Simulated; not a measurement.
# Be2B3: a trial structure relaxed, part 2 of 4

Aim: relax Be2B3 from this start, tetradymite type (R-3m, No. 166), and see where it ends.

DFT PBE, scalar-relativistic, plane waves, PAW. The steps go on from the part before.

## (3) A loose first relaxation (candidate A)

input.yaml reads:

```yaml
crystal:
  lattice:
    - [1.2975644101, 0.7491491614, 6.0148692375]
    - [-1.2975644101, 0.7491491614, 6.0148692375]
    - [0.0, -1.4982983229, 6.0148692375]
  atoms:
    - { symbol: Be, position: [0.4, 0.4, 0.4] }
    - { symbol: Be, position: [0.6, 0.6, 0.6] }
    - { symbol: B, position: [0.0, 0.0, 0.0] }
    - { symbol: B, position: [0.2095, 0.2095, 0.2095] }
    - { symbol: B, position: [0.7905, 0.7905, 0.7905] }
basis:
  ecutwfc: 420
kpoints:
  mp_grid: { grid: [6, 6, 6] }
hamiltonian:
  xc: pbe
scf:
  occupations: { method: gaussian, width: 0.1 }
  lower_state_search: "off"
output:
  forces: true
  stress: true
  eigenvalues: true
relax:
  adjacent_minimum: "off"
  f_tol: 0.04
  max_steps: 70
  cell: { stress_tol: 0.4 }
```

Launch:

```sh
dft run input.yaml --threads 1 --pin off --max-ram 2560MiB --backend cpu --events-out ev --progress --plain --runs-dir out
```

Log:

```text
Warning: RAYON_NUM_THREADS=1 ignored (pool sized by the plan → 1); use --threads N
basis.fft_grid_basis auto: the FFT boxes are laid along the combinations [[1, 0, -1], [0, 1, -1], [0, 0, 1]] of the cell's own vectors, 2.595, 2.595 and 6.199 Å long. The dense box has 18×18×45 points. Along the cell's own vectors, as sized, it would have 45×45×45, 6.25 times as many. Of the 12 symmetry operations that the crystal satisfies within crystal.symmetry.tolerance (time reversal apart; of a slab, those that keep its plane) the dense box along the cell's own vectors carries 12, and the one as laid loses 8 of those. basis.fft_grid_basis: typed keeps the cell's own vectors: state it where this run's energies or levels are differenced outside the engine with another run's, or held beside a run that keeps those vectors.
Engine: dft, x86_64-unknown-linux-gnu
Pseudopotentials: kind: paw
Pseudopotential: Be, paw, valence charge 2, recommended cutoff 420 eV (normal), Be.paw
Pseudopotential: B, paw, valence charge 3, recommended cutoff 420 eV (normal), B.paw
Functional definition: PBE
  parameter kappa = 0.804
  parameter beta = 0.06672455060314922
  exchange = pbe_x(kappa = kappa, mu = beta*pi^2/3)
  correlation = pbe_c(beta = beta)
Crystal: 5 atoms, lattice volume = 35.081 Å³
Basis set: ecut = 420 eV, 705 PW (Γ), FFT grids on a1−a3, a2−a3, a3, exchange–correlation on 36×36×90 points (8 copies of the dense FFT grid, shifted against one another)
Bands: 12, of which v1, the nominal top of the filled ones, is band 7 counted from 1 (6 counted from 0)
Symmetry: 12 space group operations
Space group: R-3m (ITA 166), of the structure as read, at distance tolerance 3.3e-5 Å
k-points: 32 of 216
Non-local potential: Be, projectors of the file, l = 0: 2, l = 1: 2, l = 2: 1
Non-local potential: B, projectors of the file, l = 0: 2, l = 1: 2, l = 2: 1
PAW form: soft (Blöchl's): semilocal exchange-correlation on the pseudo side does not see the compensation charge
PAW one-centre angular grid: Be, 110 points (default); XC on 64 Gauss nodes
PAW one-centre angular grid: B, 110 points (default); XC on 64 Gauss nodes
Initial density: superposition of atomic densities (neutral atoms: chi_scale 0, normalization atom), corrected by the library's trained network
Initial wavefunctions: pseudopotential atomic-orbital guess
Functional: x = pbe(κ = 0.804, μ = 0.2195149727645171), c = pbe(β = 0.06672455060314922)
SCF iter   1: F=—  HF=-645.996335 eV  |F-HF|=—  |Δ(HF+E_count)|=         —  Δρ=3.78e-3  dr2=4.05e-3  ethr=1.77e-3  ⟨swp⟩=5.5  Hψ=2593  notcnv=0
preconditioner: auto → none  [metal: Δε(μ)=0.092 eV  Ē_g=9.354 eV  σ=0.100 eV  W_gap=0.45  n_scr=4 (ndim 8)  ℏωp=22.6 eV  f_vac=0.000  D(μ)=1.44/eV (n_scr^D=4)  sad-step TF]
SCF iter   2: F=—  HF=-645.996930 eV  |F-HF|=—  |Δ(HF+E_count)|=   5.94e-4  Δρ=2.14e-3  dr2=1.49e-3  ethr=3.12e-5  ⟨swp⟩=1.2  Hψ=647  notcnv=0
SCF iter   3: F=—  HF=-645.996797 eV  |F-HF|=—  |Δ(HF+E_count)|=   1.32e-4  Δρ=4.54e-4  dr2=2.97e-4  ethr=1.15e-5  ⟨swp⟩=2.7  Hψ=542  notcnv=0
SCF iter   4: F=—  HF=-645.996742 eV  |F-HF|=—  |Δ(HF+E_count)|=   5.52e-5  Δρ=1.20e-4  dr2=8.64e-6  ethr=2.28e-6  ⟨swp⟩=1.6  Hψ=419  notcnv=0
SCF iter   5: F=—  HF=-645.996692 eV  |F-HF|=—  |Δ(HF+E_count)|=   5.08e-5  Δρ=4.85e-5  dr2=1.21e-6  ethr=6.65e-8  ⟨swp⟩=2.7  Hψ=532  notcnv=0
SCF iter   6: F=-645.996691 eV  HF=-645.996691 eV  |F-HF|=3.21e-8  |Δ(HF+E_count)|=   4.15e-7  Δρ=1.17e-5  dr2=5.47e-8  ethr=7.69e-10  ⟨swp⟩=4.8  Hψ=1605  notcnv=0
SCF 1 converged in 6 iterations: F = -645.996691 eV  dr2 = 5.47e-8
relax step   1: F+E_penalty+E_count = -645.99669107 eV  Δ(F+E_penalty+E_count) = +0.000e0 eV  max|allowed force component| = 4.586e0 eV/Å  Δτ_max = 0.0000 Å  P = +28.907 GPa  Ω = 35.081 Å³  (6 SCF iters, dr2 threshold 1.00e-7 eV, accepted)
Crystal: 5 atoms, lattice volume = 36.553 Å³
Basis set: ecut = 420 eV, 735 PW (Γ), FFT grids on a1−a3, a2−a3, a3, exchange–correlation on 36×36×90 points (8 copies of the dense FFT grid, shifted against one another)
Initial density: handed on by an earlier stage of this run
Initial wavefunctions: those handed on with the density
SCF iter   1: F=—  HF=-647.625508 eV  |F-HF|=—  |Δ(HF+E_count)|=         —  Δρ=3.15e-2  dr2=2.03e0  ethr=3.10e-3  ⟨swp⟩=5.3  Hψ=2274  notcnv=0
preconditioner: auto → none  [insulator: Δε(μ)=0.182 eV  Ē_g=9.476 eV  σ=0.100 eV  W_gap=0.80  n_scr=4 (ndim 8)  ℏωp=22.1 eV  f_vac=0.000  D(μ)=0.77/eV (n_scr^D=2)  ε∞_Penn≈6.5]
SCF iter   2: F=—  HF=-647.460047 eV  |F-HF|=—  |Δ(HF+E_count)|=   1.65e-1  Δρ=1.45e-2  dr2=5.40e-1  ethr=3.10e-3  ⟨swp⟩=2.2  Hψ=829  notcnv=0  defer=31
SCF iter   3: F=—  HF=-647.397571 eV  |F-HF|=—  |Δ(HF+E_count)|=   6.25e-2  Δρ=4.65e-3  dr2=7.32e-3  ethr=3.10e-3  ⟨swp⟩=1.8  Hψ=438  notcnv=0  defer=31
SCF iter   4: F=—  HF=-647.396608 eV  |F-HF|=—  |Δ(HF+E_count)|=   9.63e-4  Δρ=1.69e-3  dr2=5.39e-3  ethr=5.63e-5  ⟨swp⟩=1.9  Hψ=534  notcnv=0  defer=31
SCF iter   5: F=—  HF=-647.396089 eV  |F-HF|=—  |Δ(HF+E_count)|=   5.19e-4  Δρ=4.05e-4  dr2=2.56e-4  ethr=4.14e-5  ⟨swp⟩=1.0  Hψ=353  notcnv=0  defer=31
SCF iter   6: F=—  HF=-647.396048 eV  |F-HF|=—  |Δ(HF+E_count)|=   4.03e-5  Δρ=9.46e-5  dr2=2.01e-5  ethr=1.97e-6  ⟨swp⟩=1.0  Hψ=371  notcnv=0  defer=31
SCF iter   7: F=-647.396047 eV  HF=-647.396047 eV  |F-HF|=2.56e-8  |Δ(HF+E_count)|=   1.32e-6  Δρ=7.11e-6  dr2=3.39e-8  ethr=3.85e-9  ⟨swp⟩=6.9  Hψ=1756  notcnv=0
SCF 2 converged in 7 iterations: F = -647.396047 eV  dr2 = 3.39e-8
relax step   2: F+E_penalty+E_count = -647.39604702 eV  Δ(F+E_penalty+E_count) = -1.399e0 eV  max|allowed force component| = 3.664e0 eV/Å  Δτ_max = 0.1225 Å  P = +12.496 GPa  Ω = 36.553 Å³  energy of the carried Pulay correction = -1.505e-3 eV  (7 SCF iters, dr2 threshold 5.00e-7 eV, accepted)
Crystal: 5 atoms, lattice volume = 37.212 Å³
Basis set: ecut = 420 eV, 743 PW (Γ), FFT grids on a1−a3, a2−a3, a3, exchange–correlation on 36×36×90 points (8 copies of the dense FFT grid, shifted against one another)
SCF iter   1: F=—  HF=-649.196775 eV  |F-HF|=—  |Δ(HF+E_count)|=         —  Δρ=3.65e-2  dr2=1.93e0  ethr=3.10e-3  ⟨swp⟩=5.4  Hψ=2359  notcnv=0
preconditioner: auto → none  [metal: Δε(μ)=0.202 eV  Ē_g=10.093 eV  σ=0.100 eV  W_gap=0.50  n_scr=4 (ndim 8)  ℏωp=21.9 eV  f_vac=0.000  D(μ)=0.59/eV (n_scr^D=2)]
SCF iter   2: F=—  HF=-648.797843 eV  |F-HF|=—  |Δ(HF+E_count)|=   3.99e-1  Δρ=1.09e-2  dr2=1.18e-1  ethr=3.10e-3  ⟨swp⟩=2.7  Hψ=868  notcnv=0  defer=41
SCF iter   3: F=—  HF=-648.785672 eV  |F-HF|=—  |Δ(HF+E_count)|=   1.22e-2  Δρ=5.83e-3  dr2=3.23e-2  ethr=9.10e-4  ⟨swp⟩=1.2  Hψ=526  notcnv=0  defer=40
SCF iter   4: F=—  HF=-648.781972 eV  |F-HF|=—  |Δ(HF+E_count)|=   3.70e-3  Δρ=2.17e-3  dr2=1.29e-3  ethr=2.48e-4  ⟨swp⟩=1.0  Hψ=381  notcnv=0  defer=40
SCF iter   5: F=—  HF=-648.781765 eV  |F-HF|=—  |Δ(HF+E_count)|=   2.07e-4  Δρ=8.77e-4  dr2=7.50e-4  ethr=9.96e-6  ⟨swp⟩=2.3  Hψ=494  notcnv=0  defer=40
SCF iter   6: F=—  HF=-648.781691 eV  |F-HF|=—  |Δ(HF+E_count)|=   7.43e-5  Δρ=1.91e-4  dr2=3.45e-5  ethr=5.77e-6  ⟨swp⟩=1.0  Hψ=340  notcnv=0  defer=40
SCF iter   7: F=—  HF=-648.781623 eV  |F-HF|=—  |Δ(HF+E_count)|=   6.77e-5  Δρ=6.02e-5  dr2=3.72e-6  ethr=2.65e-7  ⟨swp⟩=1.3  Hψ=381  notcnv=0  defer=40
SCF iter   8: F=-648.781622 eV  HF=-648.781622 eV  |F-HF|=4.51e-8  |Δ(HF+E_count)|=   5.15e-7  Δρ=7.38e-6  dr2=5.33e-8  ethr=3.85e-9  ⟨swp⟩=7.9  Hψ=2063  notcnv=0
SCF 3 converged in 8 iterations: F = -648.781622 eV  dr2 = 5.33e-8
relax step   3: F+E_penalty+E_count = -648.78162237 eV  Δ(F+E_penalty+E_count) = -1.386e0 eV  max|allowed force component| = 1.416e0 eV/Å  Δτ_max = 0.1680 Å  P = +5.454 GPa  Ω = 37.212 Å³  energy of the carried Pulay correction = -2.159e-3 eV  (8 SCF iters, dr2 threshold 5.00e-7 eV, accepted)
[... from here on, the SCF cycles and remarks between the steps are left out ...]
relax step   4: F+E_penalty+E_count = -649.08101360 eV  Δ(F+E_penalty+E_count) = -2.994e-1 eV  max|allowed force component| = 1.152e0 eV/Å  Δτ_max = 0.0944 Å  P = +7.037 GPa  Ω = 37.311 Å³  energy of the carried Pulay correction = -2.256e-3 eV  (8 SCF iters, dr2 threshold 5.00e-7 eV, accepted)
relax step   5: F+E_penalty+E_count = -649.35717463 eV  Δ(F+E_penalty+E_count) = -2.762e-1 eV  max|allowed force component| = 4.762e-1 eV/Å  Δτ_max = 0.0422 Å  P = -2.405 GPa  Ω = 38.257 Å³  energy of the carried Pulay correction = -3.172e-3 eV  (7 SCF iters, dr2 threshold 5.00e-7 eV, accepted)
relax step   6: F+E_penalty+E_count = -649.66193970 eV  Δ(F+E_penalty+E_count) = -3.048e-1 eV  max|allowed force component| = 3.286e-1 eV/Å  Δτ_max = 0.0439 Å  P = -8.370 GPa  Ω = 37.928 Å³  energy of the carried Pulay correction = -2.857e-3 eV  (6 SCF iters, dr2 threshold 5.00e-7 eV, accepted)
relax step   7: F+E_penalty+E_count = -649.73784219 eV  Δ(F+E_penalty+E_count) = -7.590e-2 eV  max|allowed force component| = 3.401e-1 eV/Å  Δτ_max = 0.0529 Å  P = -7.842 GPa  Ω = 36.116 Å³  energy of the carried Pulay correction = -1.065e-3 eV  (6 SCF iters, dr2 threshold 5.00e-7 eV, accepted)
relax step   8: F+E_penalty+E_count = -649.77997918 eV  Δ(F+E_penalty+E_count) = -4.214e-2 eV  max|allowed force component| = 2.991e-1 eV/Å  Δτ_max = 0.0140 Å  P = +1.580 GPa  Ω = 34.412 Å³  energy of the carried Pulay correction = +7.056e-4 eV  (6 SCF iters, dr2 threshold 5.00e-7 eV, accepted)
relax step   9: F+E_penalty+E_count = -649.78835529 eV  Δ(F+E_penalty+E_count) = -8.376e-3 eV  max|allowed force component| = 1.903e-1 eV/Å  Δτ_max = 0.0116 Å  P = +0.050 GPa  Ω = 34.754 Å³  energy of the carried Pulay correction = +3.428e-4 eV  (6 SCF iters, dr2 threshold 5.00e-7 eV, accepted)
relax step  10: F+E_penalty+E_count = -649.81004809 eV  Δ(F+E_penalty+E_count) = -2.169e-2 eV  max|allowed force component| = 9.047e-2 eV/Å  Δτ_max = 0.0273 Å  P = -0.795 GPa  Ω = 35.345 Å³  energy of the carried Pulay correction = -2.743e-4 eV  (6 SCF iters, dr2 threshold 5.00e-7 eV, accepted)
relax step  11: F+E_penalty+E_count = -649.81198798 eV  Δ(F+E_penalty+E_count) = -1.940e-3 eV  max|allowed force component| = 4.859e-2 eV/Å  Δτ_max = 0.0036 Å  P = -0.326 GPa  Ω = 35.306 Å³  energy of the carried Pulay correction = -2.339e-4 eV  (6 SCF iters, dr2 threshold 5.00e-7 eV, accepted)
relax step  12: F+E_penalty+E_count = -649.81248055 eV  Δ(F+E_penalty+E_count) = -4.926e-4 eV  max|allowed force component| = 2.720e-2 eV/Å  Δτ_max = 0.0030 Å  P = +0.009 GPa  Ω = 35.242 Å³  energy of the carried Pulay correction = -1.672e-4 eV  (6 SCF iters, dr2 threshold 5.00e-7 eV, accepted)
relax step  13: F+E_penalty+E_count = -649.86142319 eV  Δ(F+E_penalty+E_count) = -4.894e-2 eV  max|allowed force component| = 2.943e-2 eV/Å  Δτ_max = 0.0000 Å  P = +0.958 GPa  Ω = 35.242 Å³  stress off target by 2.73e0 GPa  SCF on the basis re-selected at this cell (its energy is not comparable with the rows above)  (6 SCF iters)
relax step  14: F+E_penalty+E_count = -649.86282719 eV  Δ(F+E_penalty+E_count) = -1.404e-3 eV  max|allowed force component| = 7.801e-3 eV/Å  Δτ_max = 0.0011 Å  P = +0.053 GPa  Ω = 35.363 Å³  energy of the carried Pulay correction = -1.500e-4 eV  (6 SCF iters, dr2 threshold 5.00e-7 eV, accepted)
iter 1 solved again at ethr=1.55e-7 eV; its pass at ethr=3.10e-3 eV (dr2=2.01e-5 eV) is discarded
SCF iter   1: F=—  HF=-649.862968 eV  |F-HF|=—  |Δ(HF+E_count)|=         —  Δρ=1.62e-5  dr2=9.39e-9  ethr=1.55e-7  ⟨swp⟩=2.9  Hψ=3447  notcnv=0
eigensolver tolerance schedule: the retry pair's looser diagonalisation over-reported the residual by 2140.62 of it (diagonalisation noise at 0.12 of the residual, at the tolerance the schedule requests for it); recorded, not acted on — ethr = c·dr2/N_el stays at c = 1.0e-1
preconditioner: auto → none  [metal: Δε(μ)=0.116 eV  Ē_g=10.896 eV  σ=0.100 eV  W_gap=0.49  n_scr=4 (ndim 8)  ℏωp=22.5 eV  f_vac=0.000  D(μ)=1.22/eV (n_scr^D=6)]
SCF iter   2: F=—  HF=-649.862976 eV  |F-HF|=—  |Δ(HF+E_count)|=   7.70e-6  Δρ=8.28e-6  dr2=2.71e-9  ethr=7.23e-11  ⟨swp⟩=2.1  Hψ=590  notcnv=0
iter 3 did not close the SCF: its close was put off for the readings that it lacked (scf_convergence_deferred on its scf_iter line)
SCF iter   3: F=-649.862976 eV  HF=-649.862976 eV  |F-HF|=1.12e-9  |Δ(HF+E_count)|=   1.53e-8  Δρ=1.42e-6  dr2=1.60e-9  ethr=2.09e-11  ⟨swp⟩=2.9  Hψ=597  notcnv=0
iter 4 did not close the SCF: its close was put off for the readings that it lacked (scf_convergence_deferred on its scf_iter line)
SCF iter   4: F=-649.862976 eV  HF=-649.862976 eV  |F-HF|=1.21e-11  |Δ(HF+E_count)|=  1.79e-10  Δρ=2.56e-7  dr2=2.57e-11  ethr=1.23e-11  ⟨swp⟩=1.1  Hψ=386  notcnv=0
iter 5 did not close the SCF: its close was put off for the readings that it lacked (scf_convergence_deferred on its scf_iter line)
SCF iter   5: F=-649.862976 eV  HF=-649.862976 eV  |F-HF|=1.82e-12  |Δ(HF+E_count)|=  6.82e-13  Δρ=1.02e-7  dr2=4.23e-12  ethr=1.00e-12  ⟨swp⟩=1.0  Hψ=384  notcnv=0
iter 6 did not close the SCF: its close was put off for the readings that it lacked (scf_convergence_deferred on its scf_iter line)
SCF iter   6: F=-649.862976 eV  HF=-649.862976 eV  |F-HF|=0.00e0  |Δ(HF+E_count)|=  2.27e-13  Δρ=5.21e-8  dr2=6.27e-13  ethr=1.00e-12  ⟨swp⟩=1.0  Hψ=384  notcnv=0
SCF iter   7: F=-649.862976 eV  HF=-649.862976 eV  |F-HF|=1.14e-13  |Δ(HF+E_count)|=  1.14e-13  Δρ=1.02e-8  dr2=4.18e-14  ethr=1.00e-12  ⟨swp⟩=1.0  Hψ=896  notcnv=0
SCF 15 converged in 7 iterations: F = -649.862976 eV  dr2 = 4.18e-14
relax step  15: F+E_penalty+E_count = -649.86297605 eV  Δ(F+E_penalty+E_count) = -1.489e-4 eV  max|allowed force component| = 7.970e-3 eV/Å  Δτ_max = 0.0000 Å  P = +0.053 GPa  Ω = 35.363 Å³  stress off target by 1.13e-1 GPa  SCF on the basis re-selected at this cell (its energy is not comparable with the rows above)  (7 SCF iters)
basis re-selected at this cell: Δ(F+E_penalty+E_count) = -1.489e-4 eV, ΔP = +0.000 GPa vs the last step (what re-selecting the basis moved, of the pressure what is left beyond the Pulay correction that the steps carried, after the strain that the cell walked since its last selection, with what the two solves' SCF thresholds leave and, on support functions, any second-order correction that the steps lacked; it is no measure of the basis error at this ecutwfc). This SCF's stress stands 1.13e-1 GPa from its target on what of the cell is left free (relax.cell.stress_tol is 4.00e-1 GPa) and its largest allowed force component is 7.97e-3 eV/Å (relax.f_tol is 4.00e-2 eV/Å): within both
SCF converged after 7 iterations
Free energy (F): -649.862976 eV
Harris-Foulkes:  -649.862976 eV  (|F-HF|=1.14e-13)
Internal energy: -649.856886 eV  (E = F + TS)
E sigma→0 (E₀):  -649.859931 eV
Entropy (-TS):   -0.006090 eV (-1.218 meV/atom)
Fermi energy:    9.908549 eV
--- Per-component energies (eV) ---
  E_band       = 50.968131
  E_kinetic    = 182.170357
  E_local      = -51.024714  (includes V_loc(G=0)·N_el)
  E_nonlocal   = 45.758092
  E_hartree    = 19.927494
  E_xc         = -135.297610
  E_vxc        = -155.303274  (∫ρ·V_xc dr)
  E_paw        = -354.521795  (= ΣΔE_a)
  E_vpaw       = -10.487310  (= ΣTr[D̂ρ^β])
  E_aug_tail   = -0.000009  (compensation charges beyond the density's cutoff)
  E_ewald      = -356.868702
  E_smearing   = -0.006090  (= −TS)
  E_closure    = 0.000000  (closes the sum)
  Σ components = -649.862976   (vs F -649.862976, Δ=0.00e0)
--- Forces (eV/Å), atoms counted from 1 ---
  atom   1  Be     0.00000000    -0.00000000     0.00294610
  atom   2  Be     0.00000000     0.00000000    -0.00294610
  atom   3  B      0.00000000     0.00000000    -0.00000000
  atom   4  B      0.00000000     0.00000000    -0.00796988
  atom   5  B      0.00000000    -0.00000000     0.00796988
  max |Σ_I F_I| component: 2.82e-18 eV/Å
--- Stress (GPa, compression-positive) ---
        0.112926      -0.000000      -0.000000
       -0.000000       0.112926       0.000000
       -0.000000       0.000000      -0.066673
  P = ⅓ Tr σ = 0.0531 GPa (0.531 kbar)
--- Band table (eV; the first three rows and the last of 32) ---
  k-point 0: bands = ["-5.7151", "-3.2660", "-1.2239", "3.4178", "3.7729", "15.5212", "16.3901", "17.9728", "17.9728", "20.0425", "20.0425", "21.4927"]
  k-point 1: bands = ["-4.8923", "-2.4498", "-0.4104", "4.0256", "4.7740", "13.7107", "15.2384", "16.0320", "16.5336", "18.1925", "18.4656", "19.7884"]
  k-point 2: bands = ["-2.4318", "-0.0281", "1.9468", "5.8791", "6.7812", "7.9260", "10.1576", "13.7993", "14.0381", "15.7812", "16.3386", "17.6397"]
  k-point 31: bands = ["-5.6857", "-3.5144", "-0.2584", "1.1615", "5.8475", "12.6764", "17.9735", "17.9735", "20.0463", "20.0463", "20.7339", "21.4704"]
--- Relaxed structure (13 steps of the walk, 13 accepted, 2 SCFs on fresh bases) ---
  F+E_penalty+E_count = -649.86297605 eV   max|allowed force component| = 7.970e-3 eV/Å   (the final SCF, on the basis selected at the relaxed cell)
  cell:  # Å, volume = 35.3627 Å³
    - [1.1586687267294382, 0.6689577012577721, 7.603894428124505]
    - [-1.1586687267294382, 0.6689577012577721, 7.603894428124505]
    - [1.8904588961247374e-33, -1.3379154025787527, 7.603894428118945]
  atoms:
    - { symbol: Be, position: [0.40234767129589055, 0.40234767129589055, 0.40234767129589055] }
    - { symbol: Be, position: [0.5976523287041093, 0.5976523287041093, 0.5976523287041094] }
    - { symbol: B, position: [6.510161221638764e-19, 6.510161221638763e-19, 6.510161221506281e-19] }
    - { symbol: B, position: [0.19347685585811186, 0.19347685585811186, 0.19347685585811186] }
    - { symbol: B, position: [0.806523144141888, 0.806523144141888, 0.8065231441418879] }
```

It took 9.4 s on 1 thread of Intel Xeon 6975P-C (Granite Rapids), shared host; peak memory 0.33 GiB.

The steps of the relaxation:

```
step  energy from step 1 (eV/cell)  largest force component (eV/Å)  pressure (GPa)  volume (Å³)
   1                        0.0000                          4.5863           28.91        35.08
   2                       -1.3994                          3.6637           12.50        36.55
   3                       -2.7849                          1.4164            5.45        37.21
   4                       -3.0843                          1.1525            7.04        37.31
   5                       -3.3605                          0.4762           -2.41        38.26
   6                       -3.6652                          0.3286           -8.37        37.93
   7                       -3.7412                          0.3401           -7.84        36.12
   8                       -3.7833                          0.2991            1.58        34.41
   9                       -3.7917                          0.1903            0.05        34.75
  10                       -3.8134                          0.0905           -0.79        35.34
  11                       -3.8153                          0.0486           -0.33        35.31
  12                       -3.8158                          0.0272            0.01        35.24
  13                       -3.8647                          0.0294            0.96        35.24
  14                       -3.8661                          0.0078            0.05        35.36
  15                       -3.8663                          0.0080            0.05        35.36
```

Step 1 is the start. Steps 13, 15 each repeat the geometry before them on a plane-wave basis chosen anew, so the energy can jump there without any move.

Lengths and angles in the start's conventional setting:

|  | before | after | change |
| --- | --- | --- | --- |
| a (Å) | 2.595 | 2.317 | -10.7 % |
| b (Å) | 2.595 | 2.317 | -10.7 % |
| c (Å) | 18.045 | 22.812 | +26.4 % |
| volume (Å³/atom) | 7.02 | 7.07 | +0.8 % |
| shortest distance (Å) | 1.819 | 1.813 | -0.3 % |
| space group (0.01 Å) | R-3m | R-3m | same |

The run keeps the 12 symmetry operations of the start, so it could not have lowered the symmetry.

(Part 2 of 4 ends here.)
